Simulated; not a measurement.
# Cs (bcc type): a relaxation

The task is a relaxation on Cs (bcc type).

Computed with an electronic-structure code (DFT, PBE, PAW with the program's default frozen-core files, scalar-relativistic, unless a step's input says otherwise).

## Step 1: The structure to begin with

The structure is cubic, space group Im-3m (No. 229). The conventional cell has a = 6.154 Å, b = 6.154 Å, c = 6.154 Å, α = 90.00°, β = 90.00°, γ = 90.00°.

Structure file:

```cif
data_structure
_symmetry_space_group_name_H-M 'P 1'
_symmetry_Int_Tables_number 1
_cell_length_a 5.3298
_cell_length_b 5.3298
_cell_length_c 5.3298
_cell_angle_alpha 109.471
_cell_angle_beta 109.471
_cell_angle_gamma 109.471
_cell_volume 116.55
loop_
_atom_site_label
_atom_site_type_symbol
_atom_site_fract_x
_atom_site_fract_y
_atom_site_fract_z
_atom_site_occupancy
Cs1 Cs 0.00000 0.00000 0.00000 1
```

## Step 2: The calculation

The input, input.yaml:

```yaml
crystal:
  lattice:
    - [-3.0771560441, 3.0771560441, 3.0771560441]
    - [3.0771560441, -3.0771560441, 3.0771560441]
    - [3.0771560441, 3.0771560441, -3.0771560441]
  atoms:
    - { symbol: Cs, position: [0.0, 0.0, 0.0] }
kpoints:
  mp_grid: { grid: [10, 10, 10] }
scf:
  occupations: { method: fermi_dirac, width: 0.08 }
  max_iter: 50
hamiltonian:
  xc: pbe
  pseudopotentials: { kind: paw }
output:
  forces: true
  stress: true
relax:
  f_tol: 0.005
  max_steps: 40
  cell: {}
accuracy: [1, 2]
```

Run with:

```sh
$ dft run input.yaml --threads 2 --pin off --max-ram 4096MiB --backend cpu --events-out ev --progress --plain --runs-dir out
```

The log of the run:

```text
Error: YAML parse error: error: line 23 column 11: expected string scalar
  --> <input>:23:11
   |
21 |   max_steps: 40
22 |   cell: {}
23 | accuracy: [1, 2]
   |           ^ expected string scalar
```

Run time: 0.02 s. Hardware: 2 threads of Arm Neoverse V1, shared host; peak memory 0.022 GiB.

## Step 3: Diagnosis

Nothing was computed: the input was turned down at the start. Its message: «line 23 column 11: expected string scalar»

The suspect setting: accuracy is [1, 2]. The key wants another kind of value (number, word, list or true/false) than the one typed.

What to do: delete accuracy (the default then holds).

## Step 4: Again, with the input mended

Other changes include scf.max_iter, output requests.

input.yaml, as its differences from that of step 2:

```diff
@@ -11,3 +11,2 @@
   occupations: { method: fermi_dirac, width: 0.08 }
-  max_iter: 50
 hamiltonian:
@@ -18,2 +17,6 @@
   stress: true
+  write_density: true
+  write_potential: true
+  elf: true
+  volumetric_format: npy
 relax:
@@ -22,2 +25 @@
   cell: {}
-accuracy: [1, 2]
```

Run with:

```sh
$ dft run input.yaml --threads 2 --pin off --max-ram 4096MiB --backend cpu --events-out ev --progress --plain --runs-dir out
```

From the output:

```text
[...]
Basis set: ecut = 420 eV, 2243 PW (Γ), exchange–correlation on 72×72×72 points (8 copies of the dense FFT grid, shifted against one another)
[...]
k-points: 47 of 1000
[...]
SCF iter   1: F=—  HF=-5670.776245 eV  |F-HF|=—  |Δ(HF+E_count)|=         —  Δρ=2.56e-4  dr2=5.38e-5  ethr=1.77e-3  ⟨swp⟩=6.0  Hψ=3531  notcnv=0
preconditioner: auto → Kerker (q_TF=auto, 1.780 Å⁻¹)  [metal: Δε(μ)=0.053 eV  Ē_g=2.683 eV  σ=0.080 eV  W_gap=0.16  n_scr=12 (ndim 8)  ℏωp=3.4 eV  f_vac=0.000  D(μ)=1.42/eV (n_scr^D=12)]
SCF iter   2: F=—  HF=-5670.776565 eV  |F-HF|=—  |Δ(HF+E_count)|=   3.20e-4  Δρ=1.55e-4  dr2=3.77e-5  ethr=5.98e-7  ⟨swp⟩=3.2  Hψ=1163  notcnv=0
[...]
relax step   1: F+E_penalty+E_count = -5670.77659553 eV  Δ(F+E_penalty+E_count) = +0.000e0 eV  max|allowed force component| = 0.000e0 eV/Å  Δτ_max = 0.0000 Å  P = +0.006 GPa  Ω = 116.549 Å³  (6 SCF iters, dr2 threshold 1.00e-7 eV, accepted)
[...]
SCF iter   4: F=—  HF=-5670.776596 eV  |F-HF|=—  |Δ(HF+E_count)|=  7.19e-11  Δρ=1.17e-7  dr2=1.76e-11  ethr=1.39e-12  ⟨swp⟩=2.5  Hψ=580  notcnv=0
SCF iter   5: F=-5670.776596 eV  HF=-5670.776596 eV  |F-HF|=1.82e-12  |Δ(HF+E_count)|=  5.46e-12  Δρ=1.34e-8  dr2=1.80e-13  ethr=1.00e-12  ⟨swp⟩=5.6  Hψ=1671  notcnv=0
[...]
relax step   2: F+E_penalty+E_count = -5670.77659553 eV  Δ(F+E_penalty+E_count) = -5.057e-10 eV  max|allowed force component| = 0.000e0 eV/Å  Δτ_max = 0.0000 Å  P = +0.006 GPa  Ω = 116.549 Å³  stress off target by 6.09e-3 GPa  SCF on the basis re-selected at t
[...]
SCF converged after 5 iterations
Free energy (F): -5670.776596 eV
[...]
E sigma→0 (E₀):  -5670.762354 eV
[...]
Fermi energy:    2.170072 eV
[...]
  P = ⅓ Tr σ = 0.0061 GPa (0.061 kbar)
[...]
--- Relaxed structure (1 steps of the walk, 1 accepted, 1 SCFs on fresh bases) ---
[...]
```

Run time: 4.8 s. Hardware: 2 threads of Arm Neoverse V1, shared host; peak memory 0.38 GiB.

Axes a, b and c in the maps are those of this run's conventional cell (a, b, c = 6.154, 6.154, 6.154 Å).

Density in a lattice plane of the grid's cell (edges 6.15 and 6.15 Å, at 0.000 of the third edge), which holds Cs.

Ten even steps from '0' (-0.06 e/Å³) to '9' (1.12 e/Å³):
```
469952100000000000125996
999631100000000000113699
775321000000000000012357
332110000000000000001123
111000000000000000000011
000000000000000000000000
000000000000000000000000
000000000000000000000000
000000000000000000000000
000000000000000000000000
000000000000000000000000
000000000000000000000000
000000000000000000000000
000000000000000000000000
111000000000000000000011
332110000000000000001123
775321000000000000012357
999631100000000000113699
469952100000000000125996
028962100000000000126982
```
Columns run along the first of these edges and rows up along the second, over one cell in 24 and 20 even steps from the bottom left corner. Atoms in the plane (fractional): Cs at (0.00, 0.00).

ELF in the same plane.

Ten even steps from ' ' (0.04) to '@' (0.89):
```
  ::##@@@@%%==..    ..::--::..    ..==%%@@@@##::
##%%@@@@@@**::      ..------..      ::**@@@@@@%%
@@@@@@@@##==..      ::--==--::      ..==##@@@@@@
%%%%##**--..      ..::======::..      ..--**##%%
====--..        ..::--======--::..        ..--==
              ..::--==========--::..            
            ..::----==========----::..          
      ....::----====----------====----::....    
::::::------========----------========------::::
--------==========--------------==========------
::::::------========----------========------::::
      ....::----====----------====----::....    
            ..::----==========----::..          
              ..::--==========--::..            
====--..        ..::--======--::..        ..--==
%%%%##**--..      ..::======::..      ..--**##%%
@@@@@@@@##==..      ::--==--::      ..==##@@@@@@
##%%@@@@@@**::      ..------..      ::**@@@@@@%%
  ::##@@@@%%==..    ..::--::..    ..==%%@@@@##::
    ++@@@@%%==..    ..::--::..    ..==%%@@@@++  
```
Columns run along the first of these edges and rows up along the second, over one cell in 24 and 20 even steps from the bottom left corner. Atoms in the plane (fractional): Cs at (0.00, 0.00).

Both are smooth fields of the valence electrons: close to the nuclei they are not physical.

## Step 5: Summary of results

| quantity | value |
| --- | --- |
| first try | refused |
| cause | value of the wrong kind |
| second try | converged |
| energy (zero set by the potentials) | -5670.7766 eV |
| pressure | 0.01 GPa |
| gap on the mesh | none (metal on this mesh) |
| largest force | 0.000 eV/Å |

**Reading.** With the input mended the run converges.
